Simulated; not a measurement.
# CsPbBr3: levels of theory

The task, for CsPbBr3: compare levels of theory; the runs are relaxing cell and atoms and single point.

Computed with an electronic-structure code (DFT PBEsol, scalar-relativistic, plane waves, PAW, and further levels as typed in the inputs, unless a step's input says otherwise).

## (1) The structure to begin with

Symmetry: Pm-3m, No. 221, cubic system. Conventional cell: a = 5.870 Å, b = 5.870 Å, c = 5.870 Å, α = 90.00°, β = 90.00°, γ = 90.00°. Cs (site symmetry m-3m) is surrounded by 12 Br at 4.15 Å. Around Pb (site symmetry m-3m) lie 6 Br at 2.94 Å. Around Br (site symmetry 4/mmm) lie 2 Pb at 2.94 Å and 4 Cs at 4.15 Å.

Coordinates:

```
CELL_PARAMETERS angstrom
5.87000 0.00000 0.00000
0.00000 5.87000 0.00000
0.00000 0.00000 5.87000
ATOMIC_POSITIONS crystal
Cs 0.50000 0.50000 0.50000
Pb 0.00000 0.00000 0.00000
Br 0.50000 0.00000 0.00000
Br 0.00000 0.50000 0.00000
Br 0.00000 0.00000 0.50000
```

## (2) Relaxing cell and atoms: CsPbBr3, no spin

input.yaml

```yaml
crystal:
  lattice:
    - [5.87, 0.0, 0.0]
    - [0.0, 5.87, 0.0]
    - [0.0, 0.0, 5.87]
  atoms:
    - { symbol: Cs, position: [0.5, 0.5, 0.5] }
    - { symbol: Pb, position: [0.0, 0.0, 0.0] }
    - { symbol: Br, position: [0.5, 0.0, 0.0] }
    - { symbol: Br, position: [0.0, 0.5, 0.0] }
    - { symbol: Br, position: [0.0, 0.0, 0.5] }
scf:
  occupations: { method: fixed }
output:
  forces: true
  stress: true
  eigenvalues: true
  write_density: true
  write_potential: true
  elf: true
  volumetric_format: npy
hamiltonian:
  xc: pbesol
relax:
  f_tol: 0.005
  max_steps: 60
  cell: { stress_tol: 0.03 }
kpoints:
  mp_grid: { grid: [6, 6, 6] }
```

Started as:

```
dft run input.yaml --threads 4 --pin off --max-ram 12288MiB --backend cpu --events-out ev --progress --plain --runs-dir out
```

Output, cut to the lines that bear on the results:

```text
Warning: RAYON_NUM_THREADS=4 ignored (pool sized by the plan → 4); use --threads N
[...]
Pseudopotentials: kind: paw
Pseudopotential: Cs, paw, valence charge 9, recommended cutoff 420 eV (normal), Cs.paw
Pseudopotential: Pb, paw, valence charge 14, recommended cutoff 420 eV (normal), Pb.paw
Pseudopotential: Br, paw, valence charge 7, recommended cutoff 420 eV (normal), Br.paw
Functional definition: PBEsol
[...]
Crystal: 5 atoms, lattice volume = 202.262 Å³
Basis set: ecut = 420 eV, 3911 PW (Γ), exchange–correlation on 80×80×80 points (8 copies of the dense FFT grid, shifted against one another)
Bands: 27, of which v1, the nominal top of the filled ones, is band 22 counted from 1 (21 counted from 0)
Symmetry: 48 space group operations
Space group: Pm-3m (ITA 221), of the structure as read, at distance tolerance 5.9e-5 Å
k-points: 20 of 216
[...]
SCF iter   1: F=—  HF=-25556.476675 eV  |F-HF|=—  |Δ(HF+E_count)|=         —  Δρ=1.48e-3  dr2=6.91e-3  ethr=1.77e-3  ⟨swp⟩=5.1  Hψ=2297  notcnv=0  defer=45
[...]
relax step   1: F+E_penalty+E_count = -25556.47555285 eV  Δ(F+E_penalty+E_count) = +0.000e0 eV  max|allowed force component| = 5.667e-30 eV/Å  Δτ_max = 0.0000 Å  P = +0.023 GPa  Ω = 202.262 Å³  (6 SCF iters, dr2 threshold 1.00e-7 eV, accepted)
[...]
relax step   2: F+E_penalty+E_count = -25556.47555286 eV  Δ(F+E_penalty+E_count) = -4.049e-9 eV  max|allowed force component| = 1.244e-29 eV/Å  Δτ_max = 0.0000 Å  P = +0.023 GPa  Ω = 202.262 Å³  stress off target by 2.34e-2 GPa  SCF on the basis re-selected at this cell (its energy is not [...]
SCF converged after 4 iterations
Free energy (F): -25556.475553 eV
[...]
E sigma→0 (E₀):  -25556.475553 eV
Fermi energy:    3.722307 eV
[...]
--- Forces (eV/Å), atoms counted from 1 ---
  atom   1  Cs     0.00000000     0.00000000    -0.00000000
  atom   2  Pb    -0.00000000     0.00000000    -0.00000000
  atom   3  Br    -0.00000000    -0.00000000    -0.00000000
  atom   4  Br     0.00000000     0.00000000     0.00000000
  atom   5  Br     0.00000000     0.00000000    -0.00000000
[...]
--- Stress (GPa, compression-positive) ---
        0.023364      -0.000000       0.000000
       -0.000000       0.023364      -0.000000
        0.000000       0.000000       0.023364
  P = ⅓ Tr σ = 0.0234 GPa (0.234 kbar)
--- Band table (eV; the first three rows and the last of 20) ---
  k-point 0: bands = ["-17.7367", "-13.1192", "-13.1192", "-12.9468", "-12.9468", "-12.9468", "-11.1286", "-10.3930", "-10.3930", "-4.5092", "-4.5092", "-4.5092", "-3.3047", "-0.6707", "-0.6707", "-0.6707", "1.5419", "1.5419", "1.5419", "1.6621", "1.6621", "1.6621", "6.5938", "7.7350", [...]
--- Relaxed structure (1 steps of the walk, 1 accepted, 1 SCFs on fresh bases) ---
  F+E_penalty+E_count = -25556.47555286 eV   max|allowed force component| = 1.244e-29 eV/Å   (the final SCF, on the basis selected at the relaxed cell)
  cell:  # Å, volume = 202.2620 Å³
    - [5.87, 0.0, 0.0]
    - [0.0, 5.87, 0.0]
    - [0.0, 0.0, 5.87]
  atoms:
    - { symbol: Cs, position: [0.5, 0.5, 0.5] }
    - { symbol: Pb, position: [0.0, 0.0, 0.0] }
    - { symbol: Br, position: [0.5, 0.0, 0.0] }
    - { symbol: Br, position: [0.0, 0.5, 0.0] }
    - { symbol: Br, position: [0.0, 0.0, 0.5] }
```

Wall time 3 s (4 threads of Intel Xeon 6975P-C (Granite Rapids), shared host); peak memory 0.59 GiB.

Step by step:

| step | energy from step 1 (eV/cell) | largest force component (eV/Å) | pressure (GPa) | volume (Å³) |
| --- | --- | --- | --- | --- |
| 1 | 0.0000 | 0.0000 | 0.02 | 202.26 |
| 2 | 0.0000 | 0.0000 | 0.02 | 202.26 |

Step 1 is the start. Step 2 repeats the geometry before it on a plane-wave basis chosen anew for that cell, so its energy need not be comparable with the rows above.

|  | before | after | change |
| --- | --- | --- | --- |
| a (Å) | 5.870 | 5.870 | 0.0 % |
| b (Å) | 5.870 | 5.870 | 0.0 % |
| c (Å) | 5.870 | 5.870 | 0.0 % |
| volume (Å³/atom) | 40.45 | 40.45 | 0.0 % |
| shortest distance (Å) | 2.935 | 2.935 | 0.0 % |
| space group (0.01 Å) | Pm-3m | Pm-3m | same |

Forces and stress were held to the start's 48 operations: a distortion of lower symmetry was not tested.

## (3) Single point: PBEsol with spin-orbit coupling

It takes the final geometry of step 2.

input.yaml: that of step 2 with these lines changed.

```diff
@@ -12,17 +12,10 @@
 scf:
-  occupations: { method: fixed }
+  occupations: { method: gaussian, width: 0.01 }
 output:
-  forces: true
-  stress: true
   eigenvalues: true
-  write_density: true
-  write_potential: true
-  elf: true
-  volumetric_format: npy
 hamiltonian:
   xc: pbesol
-relax:
-  f_tol: 0.005
-  max_steps: 60
-  cell: { stress_tol: 0.03 }
+magnetization:
+  noncollinear: true
+  spin_orbit: true
 kpoints:
```

Started as:

```
dft run input.yaml --threads 4 --pin off --max-ram 12288MiB --backend cpu --events-out ev --progress --plain --runs-dir out
```

Output, cut to the lines that bear on the results:

```text
Warning: RAYON_NUM_THREADS=4 ignored (pool sized by the plan → 4); use --threads N
[...]
Pseudopotentials: kind: paw_fr
Pseudopotential: Cs, paw_fr, valence charge 9, recommended cutoff 420 eV (normal), Cs.paw#standard-fr
Pseudopotential: Pb, paw_fr, valence charge 14, recommended cutoff 420 eV (normal), Pb.paw#standard-fr
Pseudopotential: Br, paw_fr, valence charge 7, recommended cutoff 420 eV (normal), Br.paw#standard-fr
[... 1 set-up line as earlier in the session ...]
[...]
non-collinear run that drives no moment, with spin-orbit: no starting moment large enough to seed its density (crystal.atoms[].spin), no starting occupations that ask for one, no magnetisation constraint and no magnetic field, so the semilocal B_xc is pinned to zero
Crystal: 5 atoms, lattice volume = 202.262 Å³
Basis set: ecut = 420 eV, 3911 PW (Γ)
Bands: 54, of which v1, the nominal top of the filled ones, is band 44 counted from 1 (43 counted from 0)
[...]
spin=Noncollinear: Resta preconditioning applied to the charge; magnetization (m_x, m_y, m_z) channels mix plain (no charge-response kernel on spin).
[...]
SCF iter   8: F=-25599.269201 eV  HF=-25599.269201 eV  |F-HF|=2.41e-8  |Δ(HF+E_count)|=   5.51e-7  Δρ=2.17e-6  dr2=1.51e-8  dr2_m=0.00e0 (ungated)  ethr=2.27e-10  |M|=0.00e0 ∫|m|=0.00e0 μB  |m|>n=0.0e0 m-floor=0.0e0 τ_xc=0.0e0  ⟨swp⟩=15.8  Hψ=2763  notcnv=0
[...]
SCF converged after 8 iterations
Magnetization: |M| = 0.0000 μB,  M = (+0.0000, +0.0000, +0.0000) μB
Absolute magnetization: 0.0000 μB (∫|m|)
  site 0: m = (+0.0000, +0.0000, +0.0000) μB, |m| = 0.0000 μB  (R = 1.71 Å)
  site 1: m = (+0.0000, +0.0000, +0.0000) μB, |m| = 0.0000 μB  (R = 1.21 Å)
  site 2: m = (+0.0000, +0.0000, +0.0000) μB, |m| = 0.0000 μB  (R = 1.21 Å)
  site 3: m = (+0.0000, +0.0000, +0.0000) μB, |m| = 0.0000 μB  (R = 1.21 Å)
  site 4: m = (+0.0000, +0.0000, +0.0000) μB, |m| = 0.0000 μB  (R = 1.21 Å)
Free energy (F): -25599.269201 eV
[...]
E sigma→0 (E₀):  -25599.269201 eV
Fermi energy:    3.886453 eV
[...]
--- Band table (eV; the first three rows and the last of 20) ---
[...]
```

It took 8.5 s on 4 threads of Intel Xeon 6975P-C (Granite Rapids), shared host; peak memory 1.2 GiB.

## (4) Single point: LDA with spin-orbit coupling

It takes the final geometry of step 2.

input.yaml: that of step 3 with these lines changed.

```diff
@@ -16,3 +16,3 @@
 hamiltonian:
-  xc: pbesol
+  xc: lda
 magnetization:
```

Started as:

```
dft run input.yaml --threads 4 --pin off --max-ram 12288MiB --backend cpu --events-out ev --progress --plain --runs-dir out
```

Output, cut to the lines that bear on the results:

```text
Warning: RAYON_NUM_THREADS=4 ignored (pool sized by the plan → 4); use --threads N
[...]
[... 4 set-up lines as earlier in the session ...]
Functional definition: SPW92
[...]
non-collinear run that drives no moment, with spin-orbit: no starting moment large enough to seed its density (crystal.atoms[].spin), no starting occupations that ask for one, no magnetisation constraint and no magnetic field, so the semilocal B_xc is pinned to zero
Crystal: 5 atoms, lattice volume = 202.262 Å³
Basis set: ecut = 420 eV, 3911 PW (Γ)
Bands: 54, of which v1, the nominal top of the filled ones, is band 44 counted from 1 (43 counted from 0)
[...]
spin=Noncollinear: Resta preconditioning applied to the charge; magnetization (m_x, m_y, m_z) channels mix plain (no charge-response kernel on spin).
[...]
SCF iter   8: F=-25236.712761 eV  HF=-25236.712761 eV  |F-HF|=3.48e-9  |Δ(HF+E_count)|=   8.95e-8  Δρ=1.58e-6  dr2=8.62e-9  dr2_m=0.00e0 (ungated)  ethr=2.27e-10  |M|=0.00e0 ∫|m|=0.00e0 μB  |m|>n=0.0e0 m-floor=0.0e0 τ_xc=0.0e0  ⟨swp⟩=15.8  Hψ=2621  notcnv=0
[...]
SCF converged after 8 iterations
Magnetization: |M| = 0.0000 μB,  M = (+0.0000, +0.0000, +0.0000) μB
Absolute magnetization: 0.0000 μB (∫|m|)
  site 0: m = (+0.0000, +0.0000, +0.0000) μB, |m| = 0.0000 μB  (R = 1.71 Å)
  site 1: m = (+0.0000, +0.0000, +0.0000) μB, |m| = 0.0000 μB  (R = 1.21 Å)
  site 2: m = (+0.0000, +0.0000, +0.0000) μB, |m| = 0.0000 μB  (R = 1.21 Å)
  site 3: m = (+0.0000, +0.0000, +0.0000) μB, |m| = 0.0000 μB  (R = 1.21 Å)
  site 4: m = (+0.0000, +0.0000, +0.0000) μB, |m| = 0.0000 μB  (R = 1.21 Å)
Free energy (F): -25236.712761 eV
[...]
E sigma→0 (E₀):  -25236.712761 eV
Fermi energy:    3.615732 eV
[...]
--- Band table (eV; the first three rows and the last of 20) ---
[...]
```

Wall time 7.2 s (4 threads of Intel Xeon 6975P-C (Granite Rapids), shared host); peak memory 1.1 GiB.

## (5) Single point: LDA, no spin

It takes the final geometry of step 2.

input.yaml: that of step 4 with these lines changed.

```diff
@@ -15,7 +15,8 @@
   eigenvalues: true
+  write_density: true
+  write_potential: true
+  elf: true
+  volumetric_format: npy
 hamiltonian:
   xc: lda
-magnetization:
-  noncollinear: true
-  spin_orbit: true
 kpoints:
```

Started as:

```
dft run input.yaml --threads 4 --pin off --max-ram 12288MiB --backend cpu --events-out ev --progress --plain --runs-dir out
```

Output, cut to the lines that bear on the results:

```text
Warning: RAYON_NUM_THREADS=4 ignored (pool sized by the plan → 4); use --threads N
[...]
[... 5 set-up lines as earlier in the session ...]
[...]
Crystal: 5 atoms, lattice volume = 202.262 Å³
Basis set: ecut = 420 eV, 3911 PW (Γ)
Bands: 27, of which v1, the nominal top of the filled ones, is band 22 counted from 1 (21 counted from 0)
[... 2 set-up lines as earlier in the session ...]
k-points: 20 of 216
[...]
SCF iter   1: F=—  HF=-25194.920533 eV  |F-HF|=—  |Δ(HF+E_count)|=         —  Δρ=3.66e-3  dr2=1.96e-2  ethr=1.77e-3  ⟨swp⟩=8.4  Hψ=2993  notcnv=0
[...]
SCF iter   6: F=-25194.915005 eV  HF=-25194.915005 eV  |F-HF|=5.31e-10  |Δ(HF+E_count)|=   2.33e-7  Δρ=4.54e-6  dr2=6.81e-8  ethr=2.27e-10  ⟨swp⟩=7.3  Hψ=2146  notcnv=0
[...]
SCF converged after 6 iterations
Free energy (F): -25194.915005 eV
[...]
E sigma→0 (E₀):  -25194.915005 eV
Fermi energy:    4.164927 eV
[...]
--- Band table (eV; the first three rows and the last of 20) ---
  k-point 0: bands = ["-17.9493", "-13.3072", "-13.3072", "-13.1274", "-13.1274", "-13.1274", "-11.3663", "-10.6288", "-10.6288", "-4.6742", "-4.6742", "-4.6742", "-3.6218", "-0.8789", "-0.8789", "-0.8789", "1.3543", "1.3543", "1.3543", "1.4750", "1.4750", "1.4750", "6.1592", "7.3627", [...]
[...]
```

Wall time 1.2 s (4 threads of Intel Xeon 6975P-C (Granite Rapids), shared host); peak memory 0.54 GiB.

Density in a lattice plane of the grid's cell (edges 5.87 and 5.87 Å, at 0.000 of the third edge), which holds Pb and Br.

Ten even steps from '0' (0.00 e/Å³) to '9' (10.24 e/Å³):
```
753100000010001000000135
321000000011111000000012
100000000000000000000000
000000000000000000000000
000000000000000000000000
000000000000000000000000
000000000000000000000000
110000000000000000000001
001000000000000000000010
000100000000000000000100
001000000000000000000010
110000000000000000000001
000000000000000000000000
000000000000000000000000
000000000000000000000000
000000000000000000000000
100000000000000000000000
321000000011111000000012
753100000010001000000135
974200000100000100000247
```
Columns run along the first of these edges and rows up along the second, over one cell in 24 and 20 even steps from the bottom left corner. Atoms in the plane (fractional): Pb at (0.00, 0.00), Br at (0.50, 0.00), Br at (0.00, 0.50).

ELF in the same plane.

Ten even steps from ' ' (0.00) to '@' (0.89):
```
    ::====::::**@@@@**::  ::**@@@@**::::====::  
::--====--::::++%%@@@@%%##%%@@@@%%++::::--====--
======--::....--##%%@@@@@@@@@@%%##--....::--====
----::::..    ::==##%%@@@@@@%%##==::    ..::::--
--::::::..      ..==**######**==..      ..::::::
##****++--::      ..::======::..      ::--++****
@@@@@@%%##++::        ......        ::++##%%@@@@
**##@@@@@@%%++::                  ::++%%@@@@@@##
  ..**@@@@%%##==..              ..==##%%@@@@**..
    ==@@@@@@##++::              ::++##@@@@@@==  
  ..**@@@@%%##==..              ..==##%%@@@@**..
**##@@@@@@%%++::                  ::++%%@@@@@@##
@@@@@@%%##++::        ......        ::++##%%@@@@
##****++--::      ..::======::..      ::--++****
--::::::..      ..==**######**==..      ..::::::
----::::..    ::==##%%@@@@@@%%##==::    ..::::--
======--::....--##%%@@@@@@@@@@%%##--....::--====
::--====--::::++%%@@@@%%##%%@@@@%%++::::--====--
    ::====::::**@@@@**::  ::**@@@@**::::====::  
    ..====::--**@@%%--      --%%@@**--::====..  
```
Columns run along the first of these edges and rows up along the second, over one cell in 24 and 20 even steps from the bottom left corner. Atoms in the plane (fractional): Pb at (0.00, 0.00), Br at (0.50, 0.00), Br at (0.00, 0.50).

Both are smooth fields of the valence electrons: close to the nuclei they are not physical.

Maxima of ELF outside the ion cores: 0.89 in the shell around Br, 0.9 Å from Br.

## (6) Results

| step | level | volume (Å³/atom) | pressure (GPa) | energy (eV) | gap on the mesh (eV) | time |
| --- | --- | --- | --- | --- | --- | --- |
| 2 | PBEsol | 40.45 | 0.0 | -25556.476 | 1.43 | 3 s |
| 3 | PBEsol with spin-orbit coupling | 40.45 | n/a | -25599.269 | 0.22 | 8.5 s |
| 4 | LDA with spin-orbit coupling | 40.45 | n/a | -25236.713 | 0.17 | 7.2 s |
| 5 | LDA | 40.45 | n/a | -25194.915 | 1.39 | 1.2 s |

Totals of different systems or levels have different zeros; only balanced differences at one level mean anything.

| quantity | value |
| --- | --- |
| relaxed cell, step 2 | a = 5.870 Å, b = 5.870 Å, c = 5.870 Å, α = 90.00°, β = 90.00°, γ = 90.00° |

**Reading.** The gap on the mesh runs from 0.17 eV with LDA with spin-orbit coupling to 1.43 eV with PBEsol.

The gaps are Kohn-Sham values of a semilocal functional, not quasiparticle or optical gaps. 
